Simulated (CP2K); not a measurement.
# BSiH3O2 (SMILES OB1O[SiH2]1): PM3

Aim: the vertical singlet–triplet gap of BSiH3O2 at PM3, from 2 runs. 

The results are computed with CP2K 2026.2.

### Step 1. The molecule

BSiH3O2 has 7 atoms, charge 0, and is taken as a singlet. SMILES: `OB1O[SiH2]1`. Geometry: relaxed at GFN2-xTB. This is one conformer, not always the lowest.

Bond lengths: O1–B2 1.329 Å, B2–O3 1.334 Å, B2–Si4 1.890 Å, O3–Si4 1.788 Å, O1–H5 0.955 Å, Si4–H6 1.458 Å, Si4–H7 1.459 Å. Some angles: O1–B2–O3 133.7°, O1–B2–Si4 161.6°, O3–B2–Si4 64.7°, B2–O3–Si4 72.9°, B2–Si4–O3 42.4°, B2–O1–H5 119.3°, B2–Si4–H6 121.6°, B2–Si4–H7 121.7°, O3–Si4–H6 103.9°, O3–Si4–H7 104.1°.

### Step 2. Energy and forces at PM3

molecule.xyz

```xyz
7

O     -1.636090    -0.749640    -0.939730
B     -0.559730    -0.384250    -0.251540
O      0.185040    -0.980690     0.680870
Si     0.894610     0.634930     0.393970
H     -2.011840    -0.144510    -1.576060
H      0.861180     1.269920     1.705620
H      2.266840     0.354240    -0.013110
```

molecule.inp

```
&FORCE_EVAL
 METHOD QUICKSTEP
 &DFT
  &QS
   METHOD PM3
   EPS_DEFAULT 1.0E-10
   &SE
    &COULOMB
     CUTOFF [angstrom] 50
     RC_RANGE [angstrom] 0
    &END COULOMB
    &EXCHANGE
     CUTOFF [angstrom] 50
     RC_RANGE [angstrom] 0
    &END EXCHANGE
   &END SE
  &END QS
  &POISSON
   PERIODIC NONE
   POISSON_SOLVER ANALYTIC
  &END POISSON
  &SCF
   SCF_GUESS ATOMIC
   EPS_SCF 1.0E-07
   MAX_SCF 30
   &OT
    MINIMIZER DIIS
    PRECONDITIONER FULL_ALL
   &END OT
   &OUTER_SCF
    EPS_SCF 1.0E-07
    MAX_SCF 5
   &END OUTER_SCF
  &END SCF
  &PRINT
   &MOMENTS
    PERIODIC F
    REFERENCE COM
    MAX_MOMENT 1
   &END MOMENTS
   &MO_CUBES
    NLUMO 1
    NHOMO -1
    WRITE_CUBE F
   &END MO_CUBES
   &HIRSHFELD OFF
   &END HIRSHFELD
  &END PRINT
 &END DFT
 &SUBSYS
  &CELL
   ABC 16.3 14.3 15.3
   PERIODIC NONE
  &END CELL
  &TOPOLOGY
   COORD_FILE_NAME molecule.xyz
   COORD_FILE_FORMAT XYZ
   &CENTER_COORDINATES
   &END CENTER_COORDINATES
  &END TOPOLOGY
 &END SUBSYS
 &PRINT
  &FORCES ON
  &END FORCES
 &END PRINT
&END FORCE_EVAL

&GLOBAL
 PROJECT molecule
 RUN_TYPE ENERGY_FORCE
 PRINT_LEVEL MEDIUM
&END GLOBAL
```

Launch:

```console
OMP_NUM_THREADS=1 cp2k.psmp molecule.inp > molecule.out
```

What it wrote:

```text
CP2K| version string:                                       CP2K version 2026.2
[...]
 GLOBAL| Method name                                                        CP2K
[...]
 GLOBAL| Run type                                                   ENERGY_FORCE
[...]
                             - Atoms:                                          7
[...]
                             - Spherical basis functions:                     19
[...]
 Number of electrons:                                                         22
[...]
     1 OT DIIS     0.15E+00    0.0     0.38034092       -24.2469242212 -2.42E+01
[...]
     9 OT DIIS     0.15E+00    0.0     0.00000006       -28.1256565407 -2.05E-12
  *** SCF run converged in     9 steps ***
  Core-core repulsion energy [eV]:                           1108.43353418655079
  Core Hamiltonian energy [eV]:                             -1239.04863030279853
  Two-electron integral energy [eV]:                        -1269.44588046016725
  Electronic energy [eV]:                                   -1873.77157053288215
  Total energy [eV]:                                         -765.33803634633136
  Atomic reference energy [eV]:                               760.33068046491485
  Heat of formation [kcal/mol]:                              -115.47237896360178
[...]
 SE_DIPOLE| Moment [Debye]          0.23021626      -2.26878914       1.41433734
 SE_DIPOLE| Derivative [a.u.]       0.00000000       0.00000000       0.00000000
 *** WARNING in qs_scf_post_se.F:140 :: Printing of MO cube files not ***
 *** implemented for Semi-Empirical method.                           ***
 ENERGY| Total FORCE_EVAL ( QS ) energy [hartree]            -28.125656540688365
 FORCES| Atomic forces [hartree/bohr]
 FORCES|   Atom     x               y               z               |f|
 FORCES|      1 -2.02361595E-02 -2.48261406E-02 -3.28584819E-03   3.21968354E-02
 FORCES|      2  7.92945856E-03  4.55254360E-02 -1.79283100E-02   4.95667826E-02
 FORCES|      3  5.57036644E-03  8.07648534E-03 -3.08000435E-05   9.81119495E-03
 FORCES|      4 -1.71440451E-02 -4.93234595E-02  1.22807917E-02   5.36427048E-02
 FORCES|      5  1.82962568E-02  1.88183197E-03  1.40760811E-02   2.31609664E-02
 FORCES|      6 -1.31700252E-03  1.21854093E-02  2.55925780E-03   1.25207227E-02
 FORCES|      7  6.90112533E-03  6.48043735E-03 -7.67117238E-03   1.21847645E-02
 FORCES| Sum    -4.16333634E-17  2.22044605E-16  4.30211422E-16
 FORCES| Total atomic force                                       4.85920787E-16
[...]
```

Wall time 0.42 s (1 thread of Arm Neoverse V2, shared host).

### Step 3. The triplet at the same level

molecule.xyz is that of step 2.

job.inp

```
&GLOBAL
  PROJECT job
  RUN_TYPE ENERGY_FORCE
  PRINT_LEVEL MEDIUM
&END
&FORCE_EVAL
  METHOD QS
  &DFT
    CHARGE 0
    MULTIPLICITY 3
    UKS T
    &QS
      METHOD PM3
      EPS_DEFAULT 1.0E-10
      &SE
        &COULOMB
          CUTOFF [angstrom] 50
          RC_RANGE [angstrom] 0
        &END
        &EXCHANGE
          CUTOFF [angstrom] 50
          RC_RANGE [angstrom] 0
        &END
      &END
    &END
    &POISSON
      PERIODIC NONE
      POISSON_SOLVER ANALYTIC
    &END
    &SCF
      SCF_GUESS ATOMIC
      EPS_SCF 1.0E-07
      MAX_SCF 50
      &OT ON
        MINIMIZER CG
        PRECONDITIONER FULL_ALL
      &END
      &OUTER_SCF
        EPS_SCF 1.0E-07
        MAX_SCF 5
      &END
    &END
    &PRINT
      &MOMENTS
        PERIODIC F
        REFERENCE COM
        MAX_MOMENT 1
      &END
      &MO_CUBES
        NLUMO 3
        NHOMO -1
        WRITE_CUBE F
      &END
      &HIRSHFELD OFF
      &END
    &END
  &END
  &SUBSYS
    &CELL
      ABC [angstrom] 16.3 14.3 15.3
      PERIODIC NONE
    &END
    &TOPOLOGY
      COORD_FILE_NAME molecule.xyz
      COORD_FILE_FORMAT XYZ
      &CENTER_COORDINATES
      &END
    &END
  &END
  &PRINT
    &FORCES ON
    &END
  &END
&END
```

Launch:

```console
OMP_NUM_THREADS=1 cp2k.psmp -i job.inp -o job.out
```

What it wrote:

```text
CP2K| version string:                                       CP2K version 2026.2
[...]
 GLOBAL| Method name                                                        CP2K
[...]
 GLOBAL| Run type                                                   ENERGY_FORCE
[...]
                             - Atoms:                                          7
[...]
                             - Spherical basis functions:                     19
[...]
 Number of electrons:                                                         12
[...]
     1 OT CG       0.15E+00    0.0     0.17597042       -24.3431212033 -2.43E+01
[...]
    12 OT CG       0.97E+00    0.0     0.00000003       -28.0538171832 -2.10E-12
  *** SCF run converged in    12 steps ***
  Core-core repulsion energy [eV]:                           1108.43353418655079
  Core Hamiltonian energy [eV]:                             -1235.47305610484977
  Two-electron integral energy [eV]:                        -1272.68733219227920
  Electronic energy [eV]:                                   -1871.81672220098926
  Total energy [eV]:                                         -763.38318801443847
  Atomic reference energy [eV]:                               760.33068046491485
  Heat of formation [kcal/mol]:                               -70.39250193020891
[...]
 SE_DIPOLE| Moment [Debye]          0.17405850      -1.92874420       1.18773285
 SE_DIPOLE| Derivative [a.u.]       0.00000000       0.00000000       0.00000000
 *** WARNING in qs_scf_post_se.F:140 :: Printing of MO cube files not ***
 *** implemented for Semi-Empirical method.                           ***
 ENERGY| Total FORCE_EVAL ( QS ) energy [hartree]            -28.053817183226808
 FORCES| Atomic forces [hartree/bohr]
 FORCES|   Atom     x               y               z               |f|
 FORCES|      1 -1.34681698E-02 -1.04615695E-02 -5.46127278E-03   1.79070248E-02
 FORCES|      2 -3.54191436E-02 -2.63874351E-02 -1.50030703E-02   4.66465924E-02
 FORCES|      3  1.33278804E-03  4.61051899E-02 -2.37952432E-02   5.19006595E-02
 FORCES|      4  2.25902961E-02 -2.34501187E-02  3.10604820E-02   4.49998121E-02
 FORCES|      5  1.66878741E-02  9.84246098E-05  1.37123153E-02   2.15991301E-02
 FORCES|      6 -6.64002499E-04  1.03426221E-02  5.79378909E-03   1.18734462E-02
 FORCES|      7  8.94035769E-03  3.75288669E-03 -6.30700011E-03   1.15668667E-02
 FORCES| Sum    -8.32667268E-17  2.49800181E-16 -1.94289029E-16
 FORCES| Total atomic force                                       3.27233410E-16
[...]
```

Wall time 1.1 s (1 thread of Arm Neoverse V2, shared host).

### Step 4. Outcome

At PM3:

| quantity | value |
| --- | --- |
| singlet: total energy | -28.12566 Eh |
| singlet: dipole moment | 2.68 D |
| singlet: heat of formation at this unrelaxed shape | -115.5 kcal/mol |
| singlet: largest force on an atom | 2.758 eV/Å |
| triplet: total energy | -28.05382 Eh |
| triplet: dipole moment | 2.27 D |
| triplet: heat of formation at this unrelaxed shape | -70.4 kcal/mol |
| triplet: largest force on an atom | 2.669 eV/Å |
| vertical energy of the triplet above the singlet | 1.955 eV |

At this shape the triplet lies 1.95 eV (45 kcal/mol) above the singlet. The largest force (singlet) is 2.76 eV/Å: the shape isn't a stationary point for this species at this level.
